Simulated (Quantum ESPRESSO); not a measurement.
YZnGe:

```
CELL_PARAMETERS angstrom
4.10469 0.00000 0.00000
-2.05235 3.55477 0.00000
0.00000 0.00000 4.40502
ATOMIC_POSITIONS crystal
Y 0.66667 0.33333 0.00000
Zn 0.33333 0.66667 0.50000
Ge 0.00000 0.00000 0.50000
```

The cell was built by a generator and needn't be a form met in nature.

| Item | Value |
| --- | --- |
| Program | Quantum ESPRESSO 7.5 |
| Task | relaxation of cell and atoms |
| Functional | PBE |
| Dispersion | D3(BJ) |
| Potentials or basis | GBRV 1.5 PBEsol |
| Cutoff | 612 eV |
| Density cutoff | 4898 eV |
| k mesh | 4 × 4 × 3 |
| Occupations | cold, width 0.1 eV |
| Spin | no spin polarisation |

At the start: pressure -4.2 GPa; volume 21.42 Å³/atom.

**Question.** How do energy, volume and symmetry change on relaxing?

**Answer.** Over 7 steps the energy falls by 49.8 meV/atom and the volume is 19.87 Å³/atom (-7.3 %); space group P-6m2 (No. 187, to 0.05 Å).

The path:
```tsv
step	energy change (eV)	largest force (eV/Å)	pressure (GPa)	volume (Å³)
1	0.0000	0.0000	-4.21	64.27
2	-0.0222	0.0000	-3.76	63.76
3	-0.1320	0.0000	2.07	58.52
4	-0.1365	0.0000	1.36	58.93
5	-0.1460	0.0000	0.21	59.57
6	-0.1493	0.0000	-0.16	59.70
7	-0.1495	0.0000	-0.07	59.60
```

Final structure:
```
Y Zn Ge
1.0
     4.11575    0.00000    0.00000
    -2.05787    3.56434    0.00000
     0.00000    0.00000    4.06270
Y Zn Ge
1 1 1
Direct
  0.66667 0.33333 0.00000
  0.33333 0.66667 0.50000
  0.00000 0.00000 0.50000
```

Caveat: the k mesh is coarse (spacing up to 0.48 Å⁻¹), so the values aren't converged; the potentials were made for another functional, which shifts forces and pressure; pairwise dispersion overbinds metals, which lowers pressure and volume.

The PBE+D3(BJ) cell relaxation behind this (3 atoms in its input) took 3.9 min on one thread of Intel Xeon Platinum 8488C (Sapphire Rapids). The host was shared with other jobs.
